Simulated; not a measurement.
# C7HN: harmonic frequencies at the relaxed geometry from a Python script

The task is harmonic frequencies at the relaxed geometry, for C7HN. SMILES: C#CC#CC#CC#N.

Computed with an electronic-structure code, driven from Python. Level of theory: PBE0/def2-SVP.

## Step 1: The structure

Bond lengths: C1–C2 1.200 Å, C2–C3 1.540 Å, C3–C4 1.200 Å, C4–C5 1.540 Å, C5–C6 1.200 Å, C6–C7 1.540 Å, C7–N8 1.160 Å, C1–H9 1.065 Å. Angles: C1–C2–C3 180.0°, C2–C1–H9 180.0°, C2–C3–C4 180.0°, C3–C4–C5 180.0°, C4–C5–C6 180.0°, C5–C6–C7 180.0°, C6–C7–N8 180.0°.

The script holds or builds the structure itself.

## Step 2: Script

freq_c7hn.py

```python
"""Vibrations and zero-point energy of C7HN."""

import itertools
import logging
import sys

import dft as az
from ase import Atoms
from ase.data import atomic_numbers, covalent_radii
from ase.thermochemistry import IdealGasThermo
import numpy as np

logging.basicConfig(stream=sys.stdout, format="[%(levelname)s] %(message)s")
logger = logging.getLogger("calc")
logger.setLevel(logging.INFO)

SETTINGS = {
    "basis_set": "def2-SVP",
    "functional": "pbe0",
}


def main() -> None:
    geometry = (
        az.Crystal.molecule()
        .atom("C", (-3.9398, -0.291, -0.9524))
        .atom("C", (-2.7764, -0.2051, -0.6712))
        .atom("C", (-1.2834, -0.0948, -0.3103))
        .atom("C", (-0.12, -0.0089, -0.029))
        .atom("C", (1.3728, 0.1014, 0.3319))
        .atom("C", (2.5363, 0.1874, 0.6131))
        .atom("C", (4.0292, 0.2976, 0.974))
        .atom("N", (5.1538, 0.3807, 1.2459))
        .atom("H", (-4.9724, -0.3673, -1.202))
    )

    job = geometry.calculation()
    job = job.basis(gaussian=SETTINGS["basis_set"])
    job = job.functional(SETTINGS["functional"])
    symbols = [site.symbol for site in geometry.cartesian_sites]
    start = np.array([site.position_ang for site in geometry.cartesian_sites], dtype=float)
    rep = job.relax(force_tolerance=0.003).run(threads=1, pin="off").report
    end = np.array(rep["positions_ang"])

    # pairs closer than 1.2 times the sum of covalent radii, before or after
    radius = [covalent_radii[atomic_numbers[s]] for s in symbols]
    span = lambda where, i, j: np.linalg.norm(where[i] - where[j])
    bonded = [(i, j) for i, j in itertools.combinations(range(len(symbols)), 2) if min(span(start, i, j), span(end, i, j)) < 1.2 * (radius[i] + radius[j])]
    logger.info("pair        before    after (A)")
    for i, j in bonded:
        print(f"{symbols[i]}{i}-{symbols[j]}{j}".ljust(10), f"{span(start, i, j):8.4f} {span(end, i, j):8.4f}")

    # frequencies need a stationary point, so they are taken at the relaxed geometry
    minimum = az.Crystal.molecule()
    for symbol, place in zip(symbols, end):
        minimum = minimum.atom(symbol, place.tolist())
    vibrating = (
        minimum.calculation()
        .basis(gaussian=SETTINGS["basis_set"])
        .functional(SETTINGS["functional"])
        .phonons(temperatures=(200, 600, 100))
    )
    vib = vibrating.run(threads=1, pin="off").report["vibrations"]
    sums = vib["harmonic_sums"]
    modes = [m["omega_inv_cm"] for m in sums["modes_at_gamma"] if m["rigid_motion"] == "no"]
    print("frequencies (1/cm):", " ".join(f"{w:.0f}" for w in modes))
    print("imaginary modes:", sum(w < 0 for w in modes), " zero-point energy:", round(sums["zero_point_energy_ev"], 4), "eV")
    # rigid rotor and ideal gas, symmetry number taken as one
    gas = IdealGasThermo(vib_energies=[w / 8065.544 for w in modes if w > 0], geometry="linear" if len(modes) == 3 * len(symbols) - 5 else "nonlinear",
                         atoms=Atoms(symbols, positions=end), symmetrynumber=1, spin=0.0)
    logger.info(f"H(298 K) - E = {gas.get_enthalpy(298.15, verbose=False):.4f} eV")
    logger.info(f"S(298 K, 1 bar) = {96485.33 * gas.get_entropy(298.15, 1e5, verbose=False):.1f} J/(mol K) with symmetry number 1")


if __name__ == "__main__":
    main()
```

## Step 3: What the engine is handed

The engine receives this input (first run):

```yaml
crystal:
  periodic: [false, false, false]
  atoms:
    - { symbol: C, position_ang: [-3.9398, -0.291, -0.9524] }
    - { symbol: C, position_ang: [-2.7764, -0.2051, -0.6712] }
    - { symbol: C, position_ang: [-1.2834, -0.0948, -0.3103] }
    - { symbol: C, position_ang: [-0.12, -0.0089, -0.029] }
    - { symbol: C, position_ang: [1.3728, 0.1014, 0.3319] }
    - { symbol: C, position_ang: [2.5363, 0.1874, 0.6131] }
    - { symbol: C, position_ang: [4.0292, 0.2976, 0.974] }
    - { symbol: "N", position_ang: [5.1538, 0.3807, 1.2459] }
    - { symbol: H, position_ang: [-4.9724, -0.3673, -1.202] }
basis:
  gaussian:
    orbitals: def2-SVP
hamiltonian:
  xc: pbe0
relax:
  f_tol: 0.003
```

## Step 4: Launch

On the command line:

```
> python freq_c7hn.py
```

Log:

```text
[INFO] pair        before    after (A)
C0-C1        1.2000   1.2187
C0-H8        1.0651   1.0755
C1-C2        1.5400   1.3608
C2-C3        1.2000   1.2281
C3-C4        1.5398   1.3539
C4-C5        1.2001   1.2259
C5-C6        1.5399   1.3676
C6-N7        1.1600   1.1649
frequencies (1/cm): 66 66 173 173 300 300 477 477 489 558 558 610 610 694 694 951 1365 2153 2272 2316 2395 3481
imaginary modes: 0  zero-point energy: 1.3129 eV
[INFO] H(298 K) - E = 1.5478 eV
[INFO] S(298 K, 1 bar) = 339.7 J/(mol K) with symmetry number 1
```

Run time: 4.4 min. Hardware: 1 thread of Arm Neoverse V1, shared host; peak memory 0.39 GiB.

## Step 5: What changed from run to run

The engine's inputs for the other runs:

Run 2, against run 1:

```diff
@@ -4,9 +4,9 @@
-    - { symbol: C, position_ang: [-3.9398, -0.291, -0.9524] }
-    - { symbol: C, position_ang: [-2.7764, -0.2051, -0.6712] }
-    - { symbol: C, position_ang: [-1.2834, -0.0948, -0.3103] }
-    - { symbol: C, position_ang: [-0.12, -0.0089, -0.029] }
-    - { symbol: C, position_ang: [1.3728, 0.1014, 0.3319] }
-    - { symbol: C, position_ang: [2.5363, 0.1874, 0.6131] }
-    - { symbol: C, position_ang: [4.0292, 0.2976, 0.974] }
-    - { symbol: "N", position_ang: [5.1538, 0.3807, 1.2459] }
-    - { symbol: H, position_ang: [-4.9724, -0.3673, -1.202] }
+    - { symbol: C, position_ang: [-3.7438173449563696, -0.2765323845222334, -0.9050296477223435] }
+    - { symbol: C, position_ang: [-2.562276234247493, -0.18927480480692097, -0.6194196004411313] }
+    - { symbol: C, position_ang: [-1.2429479810014934, -0.09181442184112855, -0.3004888229841285] }
+    - { symbol: C, position_ang: [-0.052265697406761805, -0.003881904676158576, -0.012628410351264776] }
+    - { symbol: C, position_ang: [1.260316067203725, 0.09308201804744211, 0.30468024778668795] }
+    - { symbol: C, position_ang: [2.448833561239266, 0.18090294065055817, 0.5919639512467197] }
+    - { symbol: C, position_ang: [3.774720855407145, 0.27882548823018344, 0.9124920790794449] }
+    - { symbol: "N", position_ang: [4.904064213709609, 0.3622576286386423, 1.1855171926941377] }
+    - { symbol: H, position_ang: [-4.786527439947625, -0.3535645597203844, -1.1570869893081224] }
@@ -18,2 +18,5 @@
-relax:
-  f_tol: 0.003
+phonons:
+  temperatures:
+    t_min: 200.0
+    t_max: 600.0
+    t_step: 100.0
```

## Step 6: Run by run

From the records of these 2 runs:

```csv
run,kind of run,energy from run 1 (eV),SCF cycles in all,CPU time (s)
1,relaxation,0.0000,73,42
2,phonons,0.0000,346,220
```

## Step 7: How the relaxation of run 1 went

Step by step:

| step | E - E(step 1) (eV) | largest force component (eV/Å) |
| --- | --- | --- |
| 1 | 0.0000 | 6.7750 |
| 2 | -1.5656 | 2.8634 |
| 3 | -1.7174 | 1.0094 |
| 4 | -1.7367 | 0.1948 |
| 5 | -1.7370 | 0.1029 |
| 6 | -1.7370 | 0.0011 |

Step 1 is the start.

Before: Bond lengths: C1–C2 1.200 Å, C2–C3 1.540 Å, C3–C4 1.200 Å, C4–C5 1.540 Å, C5–C6 1.200 Å, C6–C7 1.540 Å, C7–N8 1.160 Å, C1–H9 1.065 Å. Angles: C1–C2–C3 180.0°, C2–C1–H9 180.0°, C2–C3–C4 180.0°, C3–C4–C5 180.0°, C4–C5–C6 180.0°, C5–C6–C7 180.0°, C6–C7–N8 180.0°.

After: Bond lengths: C1–C2 1.219 Å, C2–C3 1.361 Å, C3–C4 1.228 Å, C4–C5 1.354 Å, C5–C6 1.226 Å, C6–C7 1.368 Å, C7–N8 1.165 Å, C1–H9 1.076 Å. Angles: C1–C2–C3 180.0°, C2–C1–H9 180.0°, C2–C3–C4 180.0°, C3–C4–C5 180.0°, C4–C5–C6 180.0°, C5–C6–C7 180.0°, C6–C7–N8 180.0°.

## Step 8: Vibrations

Frequencies (cm⁻¹; negative: imaginary): 66, 66, 173, 173, 300, 300, 477, 477, 489, 558, 558, 610, 610, 694, 694, 951, 1365, 2153, 2272, 2316, 2395, 3481.

## Step 9: Summary of results

| quantity | value |
| --- | --- |
| runs compared | 2 |
| moves of the relaxation of run 1 | 5 |
| energy gained in run 1 | 1.737 eV |
| last largest force component of run 1 | 0.0011 eV/Å |
| highest frequency | 3481 cm⁻¹ |
| imaginary modes | 0 |
| zero-point energy | 1.313 eV |

**Reading.** The dearest, run 2 (phonons), took some 5.3 times as long as run 1 (relaxation). Run 1: The relaxation took 5 moves; the largest shift is 0.262 Å, of atom 7 (C). All frequencies are real, so the geometry is a minimum. The values are harmonic; measured fundamentals also hold anharmonic shifts, mostly downward for stretches. The frequencies are harmonic and unscaled, in a modest basis. The entropy takes a symmetry number of 1; a symmetric molecule's is lower by R ln(sigma).
